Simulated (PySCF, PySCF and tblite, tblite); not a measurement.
**C₅H₅OP: a path driven as rotation about a bond, and NMR exchange**

Aim: the barrier and rate of rotation about a bond in C₅H₅OP (`C=Pc1ccoc1`), and what it does to NMR lines.

Programs: PySCF 2.14.0 with density-fitted response routines of our own, and tblite 0.8.0. All values are computed, except where a source is named. Atoms count from 0 throughout.

### Step 1. The molecule as given

12 atoms, charge 0, multiplicity 1; geometry from: force field or distance geometry start.

Bonds of the start (Å): C0–H7 1.10, C0–H8 1.10, C0–P1 1.70, C2–C3 1.43, C2–C6 1.37, C3–C4 1.38, C3–H9 1.07, C4–H10 1.08, C4–O5 1.35, C6–H11 1.09, O5–C6 1.36, P1–C2 1.80.

### Step 2. GFN2-xTB relaxation, start minimum

What the job is given:

```
{"job": {"xc": "GFN2-xTB", "basis": "xTB", "kind": "relax"}, "charge": 0, "multiplicity": 1}
C      2.767200     0.402600    -0.534700
P      1.688800    -0.746000     0.101800
C     -0.080600    -0.467100     0.220400
C     -0.794800     0.692800    -0.204000
C     -2.119600     0.432200     0.094100
O     -2.267700    -0.797800     0.642800
C     -1.016000    -1.336900     0.718100
H      3.843900     0.204700    -0.579400
H      2.393000     1.366900    -0.907700
H     -0.408600     1.587100    -0.637800
H     -3.035500     0.995200    -0.043400
H     -0.968800    -2.334400     1.151600
```

Launch:

```
> OMP_NUM_THREADS=1 python ens_run.py task.json out
```

One launch serves the whole session.

Log:

```text
step      E/eV     max force
  0    -537.51473    2.729
  1    -537.69322    1.417
  2    -537.78685    0.914
  3    -537.84497    0.570
  4    -537.87749    0.625
  5    -537.90422    0.477
  6    -537.92641    0.525
  7    -537.94958    0.508
  8    -537.97233    0.449
  9    -537.98851    0.370
 10    -537.99805    0.285
 11    -538.00588    0.271
 12    -538.01252    0.235
 13    -538.01829    0.246
 14    -538.02340    0.241
 15    -538.02750    0.213
 16    -538.03062    0.165
 17    -538.03341    0.180
 18    -538.03647    0.202
 19    -538.03947    0.133
 20    -538.04177    0.116
 21    -538.04375    0.131
 22    -538.04636    0.234
 23    -538.05023    0.307
 24    -538.05472    0.287
 25    -538.05810    0.179
 26    -538.05994    0.115
 27    -538.06124    0.120
 28    -538.06273    0.120
 29    -538.06401    0.117
 30    -538.06466    0.069
 31    -538.06491    0.037
 32    -538.06500    0.023
 33    -538.06503    0.010
 34    -538.06503    0.007
 35    -538.06504    0.006
 36    -538.06504    0.005
 37    -538.06504    0.003
 38    -538.04297    1.126
 39    -538.06088    0.559
 40    -538.06422    0.148
 41    -538.06484    0.080
 42    -538.06517    0.041
 43    -538.06536    0.042
 44    -538.06545    0.030
 45    -538.06555    0.030
 46    -538.06563    0.029
 47    -538.06571    0.031
 48    -538.06578    0.024
 49    -538.06581    0.017
 50    -538.06583    0.014
 51    -538.06585    0.017
 52    -538.06587    0.018
 53    -538.06589    0.018
 54    -538.06591    0.015
 55    -538.06592    0.014
 56    -538.06594    0.014
 57    -538.06595    0.013
 58    -538.06596    0.010
 59    -538.06597    0.008
 60    -538.06597    0.007
 61    -538.06598    0.009
 62    -538.06599    0.011
 63    -538.06600    0.013
 64    -538.06602    0.010
 65    -538.06603    0.009
 66    -538.06603    0.008
 67    -538.06604    0.006
 68    -538.06604    0.005
 69    -538.06604    0.004
 70    -538.06605    0.005
 71    -538.06605    0.005
 72    -538.06605    0.005
 73    -538.06605    0.004
 74    -538.06605    0.004
 75    -538.06606    0.005
 76    -538.06606    0.008
 77    -538.06607    0.009
 78    -538.06607    0.006
 79    -538.06608    0.006
 80    -538.06608    0.007
 81    -538.06609    0.011
 82    -538.06610    0.014
 83    -538.06612    0.014
 84    -538.06615    0.017
 85    -538.06618    0.018
 86    -538.06622    0.022
 87    -538.06628    0.025
 88    -538.06634    0.023
 89    -538.06642    0.026
 90    -538.06649    0.024
 91    -538.06653    0.026
 92    -538.06657    0.036
 93    -538.06660    0.013
 94    -538.06661    0.007
 95    -538.06662    0.009
 96    -538.06663    0.008
 97    -538.06664    0.005
 98    -538.06664    0.005
 99    -538.06664    0.004
100    -538.06664    0.003
101    -538.06664    0.002
```

The energy fell by 0.552 eV, and the atoms moved 0.30 Å (root mean square).

### Step 3. Relaxed scan, rotation

What the job is given:

```
{"job": {"xc": "GFN2-xTB", "basis": "xTB", "coordinate": [["t", [2, 1, 0, 7], 0.5], ["t", [2, 1, 0, 8], 0.5]], "kind": "drive"}, "charge": 0, "multiplicity": 1}
C      2.494296     0.441659    -0.319219
P      1.748109    -1.013929    -0.007714
C      0.012042    -0.523570     0.143872
C     -0.684114     0.620102    -0.348955
C     -1.977314     0.462684     0.028403
O     -2.142789    -0.683672     0.712893
C     -0.944834    -1.277058     0.772027
H      3.560597     0.462764    -0.470458
H      1.986826     1.389399    -0.374052
H     -0.278082     1.431993    -0.916017
H     -2.845895     1.072384    -0.125009
H     -0.876599    -2.215442     1.286288
```

Log:

```text
point  coordinate     E/eV
  0    -75.100     -538.01098
  1    -61.100     -537.84504
  2    -47.100     -537.57096
  3    -32.800     -537.19854
  4    -18.200     -536.75447
  5     -3.200     -536.28264
  6     20.100     -536.81457
  7     34.600     -537.25038
  8     48.800     -537.61011
  9     62.900     -537.87072
 10     76.900     -538.02315
 11     90.800     -538.06558
```

The highest point is number 5, 39.9 kcal/mol above the first.

### Step 4. Nudged elastic band, leg 1

The job, as its differences from that of step 3:

```diff
@@ -1,2 +1,2 @@
-{"job": {"xc": "GFN2-xTB", "basis": "xTB", "coordinate": [["t", [2, 1, 0, 7], 0.5], ["t", [2, 1, 0, 8], 0.5]], "kind": "drive"}, "charge": 0, "multiplicity": 1}
+{"job": {"xc": "GFN2-xTB", "basis": "xTB", "kind": "neb"}, "charge": 0, "multiplicity": 1}
 C      2.494296     0.441659    -0.319219
```

Log:

```text
image   E - E0 / eV
  0       0.0000
  1       0.0828
  2       0.5911
  3       1.9875
  4       0.4248
  5       0.0544
  6       0.0002
```

The highest point is number 3, 45.8 kcal/mol above the first.

### Step 5. Saddle search, leg 1

What the job is given:

```
{"job": {"xc": "GFN2-xTB", "basis": "xTB", "kind": "saddle"}, "charge": 0, "multiplicity": 1}
C      2.439520     0.555881    -0.481079
P      1.752862    -0.620120     0.620544
C     -0.009904    -0.424258     0.355011
C     -0.725889     0.659322    -0.243123
C     -2.037652     0.335214    -0.148937
O     -2.198333    -0.867323     0.440483
C     -0.979563    -1.321000     0.745520
H      2.959896     0.140980    -1.333638
H      2.922612     1.425365    -0.059302
H     -0.294624     1.546147    -0.658352
H     -2.927551     0.853093    -0.448664
H     -0.901373    -2.283301     1.211537
```

Log:

```text
step      E/eV     max force
  0    -536.07911   0.0690
  1    -536.08960   0.1153
  2    -536.09558   0.1713
  3    -536.09874   0.0645
  4    -536.09644   0.3473
  5    -536.09981   0.0876
  6    -536.10029   0.0222
  7    -536.10032   0.0041
lowest wavenumbers (cm-1): -2160.2 76.9 151.7 180.4 313.9 440.6
```

Point group Cs; 1 imaginary mode, 2160i cm⁻¹, carried by H7, H8. Steps downhill from it reached both ends.

### Step 6. DFT refinement, start: PBE0-D3(BJ)/def2-SVP

What the job is given:

```
{"job": {"xc": "PBE0", "basis": "def2-SVP", "kind": "refine"}, "charge": 0, "multiplicity": 1}
C      2.494296     0.441659    -0.319219
P      1.748109    -1.013929    -0.007714
C      0.012042    -0.523570     0.143872
C     -0.684114     0.620102    -0.348955
C     -1.977314     0.462684     0.028403
O     -2.142789    -0.683672     0.712893
C     -0.944834    -1.277058     0.772027
H      3.560597     0.462764    -0.470458
H      1.986826     1.389399    -0.374052
H     -0.278082     1.431993    -0.916017
H     -2.845895     1.072384    -0.125009
H     -0.876599    -2.215442     1.286288
```

Log:

```text
step      E/eV     max force
  0    -16580.57340   0.7029
  1    -16580.61629   0.1510
  2    -16580.61847   0.3400
  3    -16580.61532   0.2948
  4    -16580.62076   0.0806
  5    -16580.62180   0.0555
  6    -16580.62272   0.1494
  7    -16580.62357   0.0853
  8    -16580.62407   0.0423
  9    -16580.62423   0.0534
 10    -16580.62424   0.0560
 11    -16580.62432   0.0105
```

Wall time 2.8 min (1 thread of Intel Xeon Platinum 8375C at 2.90GHz, shared host); peak memory 0.6 GiB.

Gain 0.051 eV; displacement 0.20 Å root mean square.

**DFT refinement, saddle of leg 1: PBE0-D3(BJ)/def2-SVP**

What the job is given:

```
{"job": {"xc": "PBE0", "basis": "def2-SVP", "kind": "refine"}, "charge": 0, "multiplicity": 1}
C      2.419340     0.607116    -0.428675
P      1.759774    -0.776639     0.419388
C     -0.004172    -0.491760     0.294841
C     -0.698816     0.589580    -0.332571
C     -2.017303     0.341663    -0.150002
O     -2.203749    -0.803644     0.538593
C     -0.994067    -1.303380     0.805338
H      2.888816     0.416211    -1.383166
H      2.929859     1.348543     0.169188
H     -0.245261     1.416567    -0.838110
H     -2.896263     0.878941    -0.447657
H     -0.938159    -2.223199     1.352833
```

Log:

```text
step      E/eV     max force
  0    -16577.74766   2.6960
  1    -16577.60938   2.9207
  2    -16577.59379   2.8816
  3    -16577.43265   2.9205
  4    -16577.28921   2.9425
  5    -16577.07533   3.0034
  6    -16577.00258   2.8921
  7    -16576.72280   3.1555
```

Wall time 1.9 min (1 thread of Intel Xeon Platinum 8375C at 2.90GHz, shared host); peak memory 0.58 GiB.

Why it failed: The run ended before it met its thresholds. Numbers from the part that failed are no properties of the molecule.

### Step 7. Shieldings, start: BHandHLYP/pcSseg-1 in methanol

What the job is given:

```
{"job": {"kind": "nmr", "xc": "BHandHLYP", "basis": "pcSseg-1", "solvent": "methanol", "pop": false}, "charge": 0, "multiplicity": 1}
C      2.494296     0.441659    -0.319219
P      1.748109    -1.013929    -0.007714
C      0.012042    -0.523570     0.143872
C     -0.684114     0.620102    -0.348955
C     -1.977314     0.462684     0.028403
O     -2.142789    -0.683672     0.712893
C     -0.944834    -1.277058     0.772027
H      3.560597     0.462764    -0.470458
H      1.986826     1.389399    -0.374052
H     -0.278082     1.431993    -0.916017
H     -2.845895     1.072384    -0.125009
H     -0.876599    -2.215442     1.286288
```

Log:

```text
coarse grid: 11240 points
cycle   1  E = -609.7601880065  dE =  1.526e+00  |g| = 4.271e-01  |ddm| = 3.427e+00
cycle   2  E = -609.7760429733  dE = -1.585e-02  |g| = 3.879e-01  |ddm| = 6.249e-01
cycle   3  E = -609.8044901771  dE = -2.845e-02  |g| = 6.091e-02  |ddm| = 2.599e-01
cycle   4  E = -609.8052662958  dE = -7.761e-04  |g| = 2.280e-02  |ddm| = 7.301e-02
cycle   5  E = -609.8053860148  dE = -1.197e-04  |g| = 8.218e-03  |ddm| = 2.662e-02
cycle   6  E = -609.8054038014  dE = -1.779e-05  |g| = 1.020e-03  |ddm| = 8.296e-03
cycle   7  E = -609.8054042075  dE = -4.061e-07  |g| = 7.299e-04  |ddm| = 1.863e-03
final grid: 106040 points
cycle   8  E = -609.8477501894  dE = -1.534e-05  |g| = 2.457e-03  |ddm| = 1.413e-02
cycle   9  E = -609.8477508581  dE = -6.687e-07  |g| = 1.882e-03  |ddm| = 3.721e-03
cycle  10  E = -609.8477516457  dE = -7.876e-07  |g| = 3.550e-04  |ddm| = 1.414e-03
cycle  11  E = -609.8477516679  dE = -2.217e-08  |g| = 1.286e-04  |ddm| = 3.152e-04
cycle  12  E = -609.8477516717  dE = -3.828e-09  |g| = 4.133e-05  |ddm| = 1.263e-04
cycle  13  E = -609.8477516721  dE = -4.346e-10  |g| = 8.341e-06  |ddm| = 5.548e-05
converged SCF energy = -609.8477516721

GIAO shielding tensors (ppm)
atom      isotropic    diamagn.    paramagn.     s11        s22        s33       span
  0 C        5.791     259.986    -254.195   -205.234     48.918    173.689    378.924
  1 P       41.013     966.302    -925.289   -426.853     98.713    451.178    878.030
  2 C       50.269     264.175    -213.906    -27.468     27.333    150.941    178.409
  3 C       68.322     252.879    -184.557    -28.000     71.786    161.180    189.180
  4 C       33.774     254.619    -220.845    -51.924     44.571    108.675    160.599
  5 O       34.657     399.630    -364.973   -102.038    -57.682    263.691    365.730
  6 C       27.204     253.350    -226.145    -59.718     35.578    105.754    165.472
  7 H       23.632      28.765      -5.133     17.388     24.895     28.614     11.226
  8 H       23.162      33.749     -10.587     15.867     22.855     30.764     14.898
  9 H       24.517      33.167      -8.650     21.634     24.873     27.045      5.411
 10 H       24.005      30.339      -6.335     20.810     25.274     25.930      5.119
 11 H       23.816      30.922      -7.106     20.675     24.374     26.399      5.725
```

Wall time 16 s (1 thread of Intel Xeon Platinum 8375C at 2.90GHz, shared host); peak memory 0.84 GiB.

In short: HOMO -7.46 eV, LUMO -0.67 eV; dipole 1.55 D.

### Step 8. Shieldings, saddle of leg 1: BHandHLYP/pcSseg-1 in methanol

What the job is given:

```
{"job": {"kind": "nmr", "xc": "BHandHLYP", "basis": "pcSseg-1", "solvent": "methanol", "pop": false}, "charge": 0, "multiplicity": 1}
C      2.419340     0.607116    -0.428675
P      1.759774    -0.776639     0.419388
C     -0.004172    -0.491760     0.294841
C     -0.698816     0.589580    -0.332571
C     -2.017303     0.341663    -0.150002
O     -2.203749    -0.803644     0.538593
C     -0.994067    -1.303380     0.805338
H      2.888816     0.416211    -1.383166
H      2.929859     1.348543     0.169188
H     -0.245261     1.416567    -0.838110
H     -2.896263     0.878941    -0.447657
H     -0.938159    -2.223199     1.352833
```

Log:

```text
coarse grid: 11240 points
cycle   1  E = -609.5878729434  dE =  1.594e+00  |g| = 6.155e-01  |ddm| = 3.532e+00
cycle   2  E = -609.5839889921  dE =  3.884e-03  |g| = 6.553e-01  |ddm| = 1.498e+00
cycle   3  E = -609.6874861968  dE = -1.035e-01  |g| = 5.618e-02  |ddm| = 8.181e-01
cycle   4  E = -609.6888198125  dE = -1.334e-03  |g| = 3.492e-02  |ddm| = 1.283e-01
cycle   5  E = -609.6894422217  dE = -6.224e-04  |g| = 1.407e-02  |ddm| = 6.955e-02
cycle   6  E = -609.6899757640  dE = -5.335e-04  |g| = 1.268e-02  |ddm| = 7.786e-02
cycle   7  E = -609.6903875569  dE = -4.118e-04  |g| = 1.377e-02  |ddm| = 5.764e-02
cycle   8  E = -609.6893895790  dE =  9.980e-04  |g| = 1.303e-02  |ddm| = 1.453e-01
cycle   9  E = -609.6874354086  dE =  1.954e-03  |g| = 4.642e-02  |ddm| = 5.531e-01
cycle  10  E = -609.6873394614  dE =  9.595e-05  |g| = 4.856e-02  |ddm| = 1.977e-02
cycle  11  E = -609.6874367017  dE = -9.724e-05  |g| = 4.718e-02  |ddm| = 3.190e-02
cycle  12  E = -609.6880421310  dE = -6.054e-04  |g| = 2.692e-03  |ddm| = 8.446e-02
cycle  13  E = -609.6879525158  dE =  8.962e-05  |g| = 1.105e-02  |ddm| = 1.407e-01
cycle  14  E = -609.6879706271  dE = -1.811e-05  |g| = 1.454e-03  |ddm| = 4.850e-02
cycle  15  E = -609.6879718055  dE = -1.178e-06  |g| = 8.952e-04  |ddm| = 1.034e-02
final grid: 106040 points
cycle  16  E = -609.7305973510  dE = -1.515e-05  |g| = 2.227e-03  |ddm| = 1.303e-02
cycle  17  E = -609.7305986521  dE = -1.301e-06  |g| = 1.895e-03  |ddm| = 5.043e-03
cycle  18  E = -609.7306000563  dE = -1.404e-06  |g| = 5.418e-04  |ddm| = 2.686e-03
cycle  19  E = -609.7306011085  dE = -1.052e-06  |g| = 4.841e-04  |ddm| = 3.071e-03
cycle  20  E = -609.7306015217  dE = -4.132e-07  |g| = 5.028e-04  |ddm| = 1.112e-03
cycle  21  E = -609.7305978774  dE =  3.644e-06  |g| = 2.801e-04  |ddm| = 1.373e-02
cycle  22  E = -609.7305972245  dE =  6.530e-07  |g| = 4.978e-05  |ddm| = 8.049e-03
cycle  23  E = -609.7305972193  dE =  5.119e-09  |g| = 3.452e-05  |ddm| = 8.012e-04
cycle  24  E = -609.7305972197  dE = -3.529e-10  |g| = 8.174e-06  |ddm| = 1.121e-04
converged SCF energy = -609.7305972197

GIAO shielding tensors (ppm)
atom      isotropic    diamagn.    paramagn.     s11        s22        s33       span
  0 C      293.522     259.486      34.036     88.150    258.557    533.858    445.709
  1 P      -18.201     962.445    -980.646   -567.125    213.316    299.206    866.331
  2 C       21.979     264.158    -242.179    -95.058     31.304    129.692    224.750
  3 C       56.174     250.278    -194.104    -33.360     30.722    171.160    204.520
  4 C       33.673     255.146    -221.473    -53.917     48.843    106.093    160.010
  5 O       14.936     398.821    -383.885   -186.998    -10.403    242.210    429.209
  6 C       28.683     253.425    -224.743    -66.819     45.137    107.730    174.548
  7 H       33.109      31.549       1.560     28.025     30.603     40.698     12.674
  8 H       33.118      31.551       1.568     28.026     30.597     40.732     12.705
  9 H       22.961      32.233      -9.272     19.735     20.835     28.312      8.576
 10 H       23.684      30.065      -6.381     20.494     24.807     25.750      5.256
 11 H       23.457      29.782      -6.325     20.325     23.204     26.842      6.517
```

It took 25 s on 1 thread of Intel Xeon Platinum 8375C at 2.90GHz, shared host; peak memory 0.86 GiB.

In short: HOMO -5.41 eV, LUMO -2.93 eV; dipole 5.13 D.

Orbitals, density, ELF and potential are computed afterwards from the orbital file.

Frontier orbitals at BHandHLYP/pcSseg-1, with the share of their density that lies nearest to each atom:

```csv
orbital,energy (eV),lies on
HOMO,-5.41,"C0 55 %; P1 13 %; H7, H8 about 10 % each"
LUMO,-2.93,P1 64 %; C6 13 %
```

ELF in a plane through or near 10 of the atoms.

Ten even steps from ' ' (0.00) to '@' (1.00):
```
                                                        
                                                        
                                                        
                                                        
                        --++--      ..**##--            
              ::--..  --@@@@@@==    ##@@@@@@++          
            ..==##**  --@@@@@@**::::%%@@@@@@##..        
            ::++%%@@--..%%@@%%--##++::@@@@##..          
          ..==**%%@@**  --**::**##==**----              
        ::==++..--%%**  ::%%@@##----##%%**==::          
      ..--++##::::%%##--++==::**::..**::##%%++::        
      --++****##%%++::--@@----####--%%**%%%%++::        
      ::++++==****--**..%%##++%%::@@==--====::          
          ....==##--..--++..  ::##@@@@==                
              ++@@@@@@@@##    ::@@@@@@@@..              
              ==%%@@@@@@##    ..@@@@@@@@::              
              ::##%%@@%%++      ==@@%%==                
                  ..::..                                
                                                        
                                                        
```
The map spans 11.4 Å across and 9.7 Å up, centred on the molecule. Atoms in the plane (x, y in Å): C0 (-2.5, 0.1), P1 (-1.5, -1.3), C2 (0.2, -0.6), C3 (0.5, 0.8), C4 (1.8, 0.9), O5 (2.4, -0.4), C6 (1.4, -1.2), H9 (-0.2, 1.7), H10 (2.5, 1.7), H11 (1.6, -2.3).

log10 of the density (e/Å³) in the same plane.

Values, 10 rows by 14 columns:
```
-4.0 -4.0 -4.0 -4.0 -4.0 -4.0 -4.0 -4.0 -4.0 -4.0 -4.0 -4.0 -4.0 -4.0
-4.0 -4.0 -4.0 -4.0 -4.0 -4.0 -3.9 -3.8 -4.0 -4.0 -4.0 -4.0 -4.0 -4.0
-4.0 -4.0 -4.0 -3.3 -3.0 -2.8 -2.0 -1.9 -2.3 -2.0 -1.8 -2.8 -4.0 -4.0
-4.0 -3.6 -2.5 -1.8 -1.4 -1.5 -0.4  0.0 -0.7 -0.2 -0.1 -1.7 -3.3 -4.0
-4.0 -2.7 -1.5 -0.5 -0.1 -0.8 -0.6  0.6  0.3  1.5 -0.4 -1.9 -3.2 -4.0
-4.0 -2.4 -1.1 -0.1  0.4 -0.3 -0.2  0.4 -0.2  0.5  0.6 -1.1 -2.7 -4.0
-4.0 -2.8 -1.7 -1.0 -0.2  2.2  0.0  0.0  0.4  0.1 -0.6 -1.7 -3.2 -4.0
-4.0 -4.0 -2.7 -1.8 -0.7 -0.2 -0.8 -1.4 -0.3  0.0 -1.7 -3.2 -4.0 -4.0
-4.0 -4.0 -3.7 -2.7 -1.9 -1.6 -1.9 -2.4 -1.8 -1.7 -2.7 -4.0 -4.0 -4.0
-4.0 -4.0 -4.0 -4.0 -3.4 -3.1 -3.3 -3.8 -3.9 -3.9 -4.0 -4.0 -4.0 -4.0
```
The map spans 11.4 Å across and 9.7 Å up, centred on the molecule. Atoms in the plane (x, y in Å): C0 (-2.5, 0.1), P1 (-1.5, -1.3), C2 (0.2, -0.6), C3 (0.5, 0.8), C4 (1.8, 0.9), O5 (2.4, -0.4), C6 (1.4, -1.2), H9 (-0.2, 1.7), H10 (2.5, 1.7), H11 (1.6, -2.3).

On the surface of density 0.002 e/bohr³ the electrostatic potential runs from -2.35 to 2.12 V.

[end of part 1 of 2]
